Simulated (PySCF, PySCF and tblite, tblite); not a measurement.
# C₅H₁₁PSi: a path driven as pyramidal inversion, and NMR exchange

Aim: the barrier and rate of pyramidal inversion in C₅H₁₁PSi (`CP1C=C([SiH3])CC1`), and what it does to NMR lines.

Computed with tblite 0.8.0 (tight binding) and PySCF 2.14.0 (DFT, with response routines of our own); each step states its level. Atoms count from 0 throughout.

### 1 The molecule as given

18 atoms, charge 0, multiplicity 1; geometry from: force field or distance geometry start.

Bonds of the start (Å): C0–H7 1.10, C0–H8 1.09, C0–H9 1.10, C0–P1 1.84, C2–C3 1.33, C2–H10 1.09, C3–C5 1.51, C3–Si4 1.84, C5–C6 1.53, C5–H14 1.10, C5–H15 1.11, C6–H16 1.10, C6–H17 1.10, P1–C2 1.87, P1–C6 1.87, Si4–H11 1.48, Si4–H12 1.48, Si4–H13 1.49.

### 2 GFN2-xTB relaxation, start minimum

What the job is given:

```
{"job": {"xc": "GFN2-xTB", "basis": "xTB", "kind": "relax"}, "charge": 0, "multiplicity": 1}
C     -2.506000    -0.468100     0.103900
P     -1.601800     0.959400    -0.627700
C     -0.143500     0.039100    -1.353700
C      0.847100    -0.079200    -0.477100
Si     2.444300    -0.930500    -0.800800
C      0.610200     0.485600     0.907300
C     -0.568000     1.462000     0.841000
H     -3.283800    -0.095500     0.789400
H     -1.863800    -1.150300     0.666600
H     -3.010400    -1.039200    -0.682900
H     -0.132900    -0.333900    -2.377300
H      3.562500     0.022300    -0.618300
H      2.616300    -2.058300     0.146900
H      2.477200    -1.450700    -2.201100
H      1.491100     1.026100     1.295900
H      0.390100    -0.327300     1.623800
H     -0.197300     2.478000     0.666900
H     -1.140200     1.466800     1.778400
```

On the command line:

```sh
> OMP_NUM_THREADS=1 python ens_run.py task.json out
```

This one command runs the whole study; its stages follow in the order run.

Standard output:

```text
step      E/eV     max force
  0    -558.63658    1.480
  1    -558.69782    0.585
  2    -558.72298    0.482
  3    -558.73308    0.329
  4    -558.74389    0.258
  5    -558.74746    0.108
  6    -558.74927    0.097
  7    -558.75046    0.094
  8    -558.75148    0.082
  9    -558.75203    0.046
 10    -558.75234    0.045
 11    -558.75259    0.038
 12    -558.75280    0.034
 13    -558.75297    0.029
 14    -558.75312    0.031
 15    -558.75325    0.035
 16    -558.75338    0.036
 17    -558.75352    0.034
 18    -558.75367    0.029
 19    -558.75382    0.028
 20    -558.75393    0.022
 21    -558.75401    0.027
 22    -558.75410    0.025
 23    -558.75420    0.027
 24    -558.75432    0.025
 25    -558.75445    0.032
 26    -558.75459    0.038
 27    -558.75473    0.034
 28    -558.75483    0.025
 29    -558.75490    0.019
 30    -558.75494    0.019
 31    -558.75499    0.017
 32    -558.75505    0.022
 33    -558.75511    0.023
 34    -558.75518    0.022
 35    -558.75524    0.023
 36    -558.75531    0.021
 37    -558.75538    0.021
 38    -558.75542    0.018
 39    -558.75546    0.017
 40    -558.75551    0.017
 41    -558.75557    0.020
 42    -558.75563    0.020
 43    -558.75569    0.020
 44    -558.75574    0.017
 45    -558.75581    0.018
 46    -558.75586    0.018
 47    -558.75590    0.012
 48    -558.75592    0.011
 49    -558.75594    0.011
 50    -558.75597    0.014
 51    -558.75601    0.016
 52    -558.75604    0.015
 53    -558.75606    0.010
 54    -558.75608    0.011
 55    -558.75610    0.012
 56    -558.75612    0.014
 57    -558.75615    0.012
 58    -558.75618    0.013
 59    -558.75620    0.013
 60    -558.75622    0.014
 61    -558.75623    0.009
 62    -558.75624    0.007
 63    -558.75625    0.008
 64    -558.75625    0.009
 65    -558.75626    0.008
 66    -558.75627    0.005
 67    -558.75627    0.004
 68    -558.75627    0.005
 69    -558.75627    0.006
 70    -558.75628    0.005
 71    -558.75628    0.004
 72    -558.75628    0.002
```

Relaxing gained 0.120 eV and moved the atoms by 0.07 Å on average (rms).

### 3 Relaxed scan, inversion

What the job is given:

```
{"job": {"xc": "GFN2-xTB", "basis": "xTB", "coordinate": [["t", [6, 0, 2, 1], 0.3333333333333333], ["t", [0, 2, 6, 1], 0.3333333333333333], ["t", [2, 6, 0, 1], 0.3333333333333333]], "kind": "drive"}, "charge": 0, "multiplicity": 1}
C     -2.508022    -0.482665     0.074818
P     -1.604234     0.985288    -0.632562
C     -0.166369     0.070634    -1.283904
C      0.854610    -0.068680    -0.440584
Si     2.459370    -0.975431    -0.816510
C      0.642242     0.534203     0.920448
C     -0.583297     1.453402     0.860713
H     -3.300908    -0.123761     0.728640
H     -1.834078    -1.131875     0.630549
H     -2.959321    -1.042622    -0.741994
H     -0.172798    -0.312205    -2.292383
H      3.578800    -0.042917    -0.658622
H      2.609082    -2.073914     0.143949
H      2.412352    -1.497442    -2.180899
H      1.528660     1.085278     1.242100
H      0.492167    -0.275685     1.641218
H     -0.269418     2.490871     0.718196
H     -1.187598     1.413838     1.768041
```

Standard output:

```text
point  coordinate     E/eV
  0    -44.000     -558.57529
  1    -33.000     -558.00070
  2    -18.800     -557.24948
  3     -0.300     -556.75852
  4     19.000     -557.27313
  5     32.800     -558.01467
  6     43.600     -558.56611
  7     50.700     -558.73012
```

The highest point is number 3, 41.9 kcal/mol above the first.

### 4 Nudged elastic band, leg 1

The job, as its differences from that of step 3:

```diff
@@ -1,2 +1,2 @@
-{"job": {"xc": "GFN2-xTB", "basis": "xTB", "coordinate": [["t", [6, 0, 2, 1], 0.3333333333333333], ["t", [0, 2, 6, 1], 0.3333333333333333], ["t", [2, 6, 0, 1], 0.3333333333333333]], "kind": "drive"}, "charge": 0, "multiplicity": 1}
+{"job": {"xc": "GFN2-xTB", "basis": "xTB", "kind": "neb"}, "charge": 0, "multiplicity": 1}
 C     -2.508022    -0.482665     0.074818
```

Standard output:

```text
image   E - E0 / eV
  0       0.0000
  1       0.0326
  2       0.0614
  3       0.2905
  4      23.1687
  5       0.6623
  6       0.0216
```

The run did not converge, so its numbers are no properties of the molecule.

### 5 Saddle search, leg 1

What the job is given:

```
{"job": {"xc": "GFN2-xTB", "basis": "xTB", "kind": "saddle"}, "charge": 0, "multiplicity": 1}
C     -3.247469    -0.154661    -0.153618
P     -1.418082     0.007960    -0.036813
C     -0.040098    -0.628381    -0.894723
C      1.115988    -0.228097    -0.329311
Si     2.800272    -0.723004    -0.934906
C      0.974611     0.621919     0.924605
C     -0.491348     1.014605     1.199665
H     -3.694670     0.822281     0.019842
H     -3.626121    -0.874333     0.572672
H     -3.470789    -0.492813    -1.162663
H     -0.153491    -1.243028    -1.767560
H      3.645426     0.468697    -1.077581
H      3.457607    -1.624597     0.022949
H      2.659541    -1.402129    -2.222679
H      1.589138     1.519085     0.825040
H      1.373838     0.054931     1.770570
H     -0.675156     2.078473     1.023148
H     -0.799196     0.783091     2.221364
```

Standard output:

```text
step      E/eV     max force
  0    -556.75852   0.1451
  1    -556.76265   0.0867
  2    -556.76436   0.1165
  3    -556.76183   0.1924
  4    -556.76414   0.2682
  5    -556.76159   0.2454
  6    -556.76798   0.0897
  7    -556.76816   0.0156
  8    -556.76842   0.0276
  9    -556.76847   0.0837
 10    -556.76871   0.0107
 11    -556.76878   0.0311
 12    -556.76879   0.0087
 13    -556.76883   0.0124
 14    -556.76879   0.0209
 15    -556.76883   0.0079
 16    -556.76884   0.0017
lowest wavenumbers (cm-1): -442.8 37.7 82.8 108.1 121.4 122.1
```

Point group Cs; 1 imaginary mode, 443i cm⁻¹, carried by P1, C0, C2. It was not shown to link both ends.

### 6 Shieldings, start: PBE/pcSseg-1

What the job is given:

```
{"job": {"kind": "nmr", "xc": "PBE", "basis": "pcSseg-1", "pop": false}, "charge": 0, "multiplicity": 1}
C     -2.508022    -0.482665     0.074818
P     -1.604234     0.985288    -0.632562
C     -0.166369     0.070634    -1.283904
C      0.854610    -0.068680    -0.440584
Si     2.459370    -0.975431    -0.816510
C      0.642242     0.534203     0.920448
C     -0.583297     1.453402     0.860713
H     -3.300908    -0.123761     0.728640
H     -1.834078    -1.131875     0.630549
H     -2.959321    -1.042622    -0.741994
H     -0.172798    -0.312205    -2.292383
H      3.578800    -0.042917    -0.658622
H      2.609082    -2.073914     0.143949
H      2.412352    -1.497442    -2.180899
H      1.528660     1.085278     1.242100
H      0.492167    -0.275685     1.641218
H     -0.269418     2.490871     0.718196
H     -1.187598     1.413838     1.768041
```

Standard output:

```text
coarse grid: 15504 points
cycle   1  E = -827.1755159384  dE =  4.873e-01  |g| = 6.401e-01  |ddm| = 3.943e+00
cycle   2  E = -826.9548781988  dE =  2.206e-01  |g| = 1.097e+00  |ddm| = 1.730e+00
cycle   3  E = -827.2837028619  dE = -3.288e-01  |g| = 1.069e-01  |ddm| = 1.322e+00
cycle   4  E = -827.2865017514  dE = -2.799e-03  |g| = 4.822e-02  |ddm| = 2.198e-01
cycle   5  E = -827.2870790081  dE = -5.773e-04  |g| = 1.586e-02  |ddm| = 7.018e-02
cycle   6  E = -827.2871319643  dE = -5.296e-05  |g| = 8.701e-03  |ddm| = 2.460e-02
cycle   7  E = -827.2871498834  dE = -1.792e-05  |g| = 2.774e-03  |ddm| = 9.749e-03
cycle   8  E = -827.2871520499  dE = -2.167e-06  |g| = 4.134e-04  |ddm| = 3.843e-03
final grid: 138984 points
cycle   9  E = -827.3456650712  dE = -3.068e-05  |g| = 1.391e-02  |ddm| = 4.663e-02
cycle  10  E = -827.3455582301  dE =  1.068e-04  |g| = 2.425e-02  |ddm| = 3.658e-02
cycle  11  E = -827.3457143761  dE = -1.561e-04  |g| = 2.118e-03  |ddm| = 2.644e-02
cycle  12  E = -827.3457152977  dE = -9.216e-07  |g| = 1.095e-03  |ddm| = 3.642e-03
cycle  13  E = -827.3457156222  dE = -3.245e-07  |g| = 2.198e-04  |ddm| = 1.206e-03
cycle  14  E = -827.3457156335  dE = -1.130e-08  |g| = 7.713e-05  |ddm| = 2.719e-04
cycle  15  E = -827.3457156351  dE = -1.606e-09  |g| = 1.672e-05  |ddm| = 1.101e-04
cycle  16  E = -827.3457156352  dE = -7.776e-11  |g| = 3.610e-06  |ddm| = 3.097e-05
converged SCF energy = -827.3457156352

GIAO shielding tensors (ppm)
atom      isotropic    diamagn.    paramagn.     s11        s22        s33       span
  0 C      165.681     251.955     -86.274    149.492    165.153    182.397     32.904
  1 P      318.437     966.768    -648.331    232.153    317.400    405.758    173.605
  2 C       25.610     259.229    -233.618    -76.079     31.732    121.179    197.257
  3 C       30.294     258.885    -228.591    -65.146     14.727    141.303    206.449
  4 Si     414.906     882.033    -467.127    370.969    413.632    460.116     89.147
  5 C      138.344     249.110    -110.767    103.337    138.127    173.567     70.229
  6 C      150.682     252.296    -101.613    125.363    158.811    167.874     42.510
  7 H       30.810      29.653       1.157     26.646     27.582     38.202     11.556
  8 H       30.569      32.538      -1.969     25.506     31.066     35.135      9.628
  9 H       30.595      30.011       0.584     26.506     27.899     37.379     10.873
 10 H       24.711      33.636      -8.925     22.745     24.314     27.075      4.330
 11 H       27.278      28.903      -1.625     23.892     25.711     32.231      8.339
 12 H       27.318      29.126      -1.809     24.151     25.770     32.032      7.882
 13 H       27.404      29.186      -1.782     23.784     26.376     32.051      8.267
 14 H       28.746      31.195      -2.450     23.382     28.902     33.954     10.572
 15 H       28.487      31.844      -3.358     24.265     27.735     33.460      9.195
 16 H       29.565      30.977      -1.412     23.616     28.270     36.808     13.191
 17 H       29.862      31.183      -1.320     25.980     27.966     35.641      9.661
```

It took 41 s on 1 thread of AMD EPYC 7B13, shared host; peak memory 0.7 GiB.

This run: HOMO -5.40 eV, LUMO -1.43 eV; dipole 1.26 D.

[end of part 1 of 2]
